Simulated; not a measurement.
# Sn2GeO3: properties of a relaxed candidate

Aim: for this structure of Sn2GeO3, locate the band edges and the effective masses and repeat the electronic structure at other levels of theory.

Program: an electronic-structure code. Level of theory: DFT PBE, scalar-relativistic, plane waves, PAW, unless a step names another level. These are calculated values, not measurements.

1 further run of the same task is left out (set aside as unsound or not needed).

**1. Starting point**

Symmetry: Pmn2_1, No. 31, orthorhombic system. The conventional cell has a = 3.532 Å, b = 14.871 Å, c = 4.134 Å, α = 90.00°, β = 90.00°, γ = 90.00°. Around Sn (site symmetry m) lie 4 O at 2.20 to 2.31 Å. Around Sn (site symmetry m) lie 4 O at 2.18 to 2.41 Å. Ge (site symmetry m) has 3 O at 1.94 to 2.09 Å as nearest neighbours. O (site symmetry m) is surrounded by 1 Ge at 1.94 Å and 2 Sn at 2.18 Å. Around O (site symmetry m) lie 4 Sn at 2.20 to 2.31 Å. O (site symmetry m) is surrounded by 2 Ge at 2.09 Å and 2 Sn at 2.24 to 2.41 Å.

Structure file:

```
Sn Ge O
1.0
     3.53242    0.00000    0.00000
     0.00000   14.87057    0.00000
     0.00000    0.00000    4.13422
Sn Ge O
4 2 6
Direct
  0.00000 0.92153 0.47703
  0.00000 0.59371 0.51836
  0.50000 0.07847 0.97703
  0.50000 0.40630 0.01835
  0.00000 0.26082 0.55823
  0.50000 0.73918 0.05823
  0.00000 0.32125 0.97288
  0.00000 0.99002 0.97822
  0.00000 0.66565 0.99527
  0.50000 0.33435 0.49527
  0.50000 0.00998 0.47822
  0.50000 0.67875 0.47288
```

It is the end of an earlier relaxation with the same method, from a generated guess; it needn't be the stable form of this composition. At a tolerance of 0.02 Å it has space group Pmn2_1 (No. 31); it has 18.10 Å³/atom, an uncorrected energy of -1.18 eV/atom over the elements and, on its mesh, gap 0.96 eV.

**2. Seeking the band edges over the whole zone**

File input.yaml:

```yaml
crystal:
  lattice:
    - [3.5324191, 0.0, 0.0]
    - [0.0, 14.8705673, 0.0]
    - [0.0, 0.0, 4.1342171]
  atoms:
    - { symbol: Sn, position: [0.0, 0.921527, 0.477027] }
    - { symbol: Sn, position: [0.0, 0.593705, 0.518355] }
    - { symbol: Sn, position: [0.5, 0.078473, 0.977027] }
    - { symbol: Sn, position: [0.5, 0.406295, 0.018355] }
    - { symbol: Ge, position: [0.0, 0.260822, 0.558231] }
    - { symbol: Ge, position: [0.5, 0.739178, 0.058231] }
    - { symbol: O, position: [0.0, 0.321245, 0.97288] }
    - { symbol: O, position: [0.0, 0.990016, 0.97822] }
    - { symbol: O, position: [0.0, 0.665647, 0.995274] }
    - { symbol: O, position: [0.5, 0.334353, 0.495274] }
    - { symbol: O, position: [0.5, 0.009984, 0.47822] }
    - { symbol: O, position: [0.5, 0.678755, 0.47288] }
basis:
  ecutwfc: 420
kpoints:
  mp_grid: { grid: [8, 2, 8] }
  band_path: { path: [VBM, CBM], npoints: 2 }
hamiltonian:
  xc: pbe
scf:
  occupations: { method: gaussian, width: 0.02 }
output:
  forces: false
  stress: false
  eigenvalues: true
checkpoint:
  read: start.run
  write: ck
  compress: false
  write_wavefunctions: false
  write_every: 100000
```

Started as:

```console
> dft run input.yaml --threads 4 --pin off --max-ram 8192MiB --backend cpu --events-out ev --progress --plain --runs-dir out
```

What it wrote (excerpt; [...] marks lines left out):

```text
[...]
SCF converged after 3 iterations
Free energy (F): -36090.798258 eV
[...]
E sigma→0 (E₀):  -36090.798258 eV
Fermi energy:    8.462945 eV
[...]
--- Band table (eV; the first three rows and the last of 50) ---
[...]
```

It took 72 s on 4 threads of Intel Xeon Platinum 8175M at 2.50GHz (Skylake/Cascade Lake), shared host; peak memory 1 GiB.

start.run is the saved state of the run that this one goes on from.

**3. Levels beside the edges**

input.yaml, as its differences from that of step 2:

```diff
@@ -22,3 +22,2 @@
   mp_grid: { grid: [8, 2, 8] }
-  band_path: { path: [VBM, CBM], npoints: 2 }
 hamiltonian:
@@ -31,2 +30,35 @@
   eigenvalues: true
+  eigenstates:
+    kpoints:
+      - [0.205729, 0.0, 0.0]
+      - [0.216973039, 0.0, 0.0]
+      - [0.194484961, 0.0, 0.0]
+      - [0.205729, 0.047334486, 0.0]
+      - [0.205729, -0.047334486, 0.0]
+      - [0.205729, 0.0, 0.013159622]
+      - [0.205729, 0.0, -0.013159622]
+      - [0.213679736, 0.033470536, 0.0]
+      - [0.197778264, -0.033470536, 0.0]
+      - [0.213679736, 0.0, 0.009305258]
+      - [0.197778264, 0.0, -0.009305258]
+      - [0.205729, 0.033470536, 0.009305258]
+      - [0.205729, -0.033470536, -0.009305258]
+      - [0.212220749, 0.027328578, 0.007597711]
+      - [0.199237251, -0.027328578, -0.007597711]
+      - [0.5, 0.0, 0.5]
+      - [0.511244039, 0.0, 0.5]
+      - [0.488755961, 0.0, 0.5]
+      - [0.5, 0.047334486, 0.5]
+      - [0.5, -0.047334486, 0.5]
+      - [0.5, 0.0, 0.513159622]
+      - [0.5, 0.0, 0.486840378]
+      - [0.507950736, 0.033470536, 0.5]
+      - [0.492049264, -0.033470536, 0.5]
+      - [0.507950736, 0.0, 0.509305258]
+      - [0.492049264, 0.0, 0.490694742]
+      - [0.5, 0.033470536, 0.509305258]
+      - [0.5, -0.033470536, 0.490694742]
+      - [0.506491749, 0.027328578, 0.507597711]
+      - [0.493508251, -0.027328578, 0.492402289]
+    e_range: [-2.418938, 2.418938]
 checkpoint:
```

Started as:

```console
> dft run input.yaml --threads 4 --pin off --max-ram 8192MiB --backend cpu --events-out ev --progress --plain --runs-dir out
```

What it wrote (excerpt; [...] marks lines left out):

```text
Warning: checkpoint.read: basis.xc_grid differs: saved 2, current 1 (points along each axis for each point of the dense box; where the key is left out runs that use forces, runs that use the stress, dielectric runs by a finite field, finite-displacement phonons, runs of [...]
Warning: RAYON_NUM_THREADS=4 ignored (pool sized by the plan → 4); use --threads N
[...]
Pseudopotentials: kind: paw
Pseudopotential: Sn, paw, valence charge 14, recommended cutoff 420 eV (normal), Sn.paw
Pseudopotential: Ge, paw, valence charge 14, recommended cutoff 420 eV (normal), Ge.paw
[...]
Symmetry: 4 space group operations
Space group: Pmn21 (ITA 31), of the structure as read, at distance tolerance 6.0e-5 Å
k-points: 50 of 128 (time reversal used)
[...]
SCF iter   1: F=—  HF=-36090.798259 eV  |F-HF|=—  |Δ(HF+E_count)|=         —  Δρ=5.21e-6  dr2=4.40e-8  ethr=1.12e-7  ⟨swp⟩=3.2  Hψ=23907  notcnv=0
[...]
SCF iter   3: F=-36090.798258 eV  HF=-36090.798258 eV  |F-HF|=7.23e-9  |Δ(HF+E_count)|=   1.83e-8  Δρ=1.92e-6  dr2=7.84e-9  ethr=1.72e-11  ⟨swp⟩=1.0  Hψ=8560  notcnv=0
[...]
NSCF: frozen V_eff on 30 k-points
SCF converged after 3 iterations
Free energy (F): -36090.798258 eV
[...]
E sigma→0 (E₀):  -36090.798258 eV
Fermi energy:    8.462945 eV
[...]
--- Band table (eV; the first three rows and the last of 50) ---
[...]
```

Run time: 24 s. Hardware: 4 threads of Intel Xeon Platinum 8175M at 2.50GHz (Skylake/Cascade Lake), shared host; peak memory 0.97 GiB.

The search puts the valence top at k = (0.206, 0.000, 0.000) and the conduction bottom at (0.500, 0.000, 0.500), 0.92 eV apart.

Curvature masses (electron masses; step 0.02 1/Å; n/a where the band is flat or the point is no extremum):

```csv
carrier,band,x,y,z,[110],[101],[011],[111]
hole,60,0.65,0.91,1.05,0.76,0.80,0.97,0.84
electron,61,0.31,0.55,0.33,0.39,0.52,0.50,0.54
electron,62,0.31,0.55,0.33,0.39,0.23,0.35,0.28
```

Spin-orbit coupling is left out. 

(Continued in part 2 of 3.)
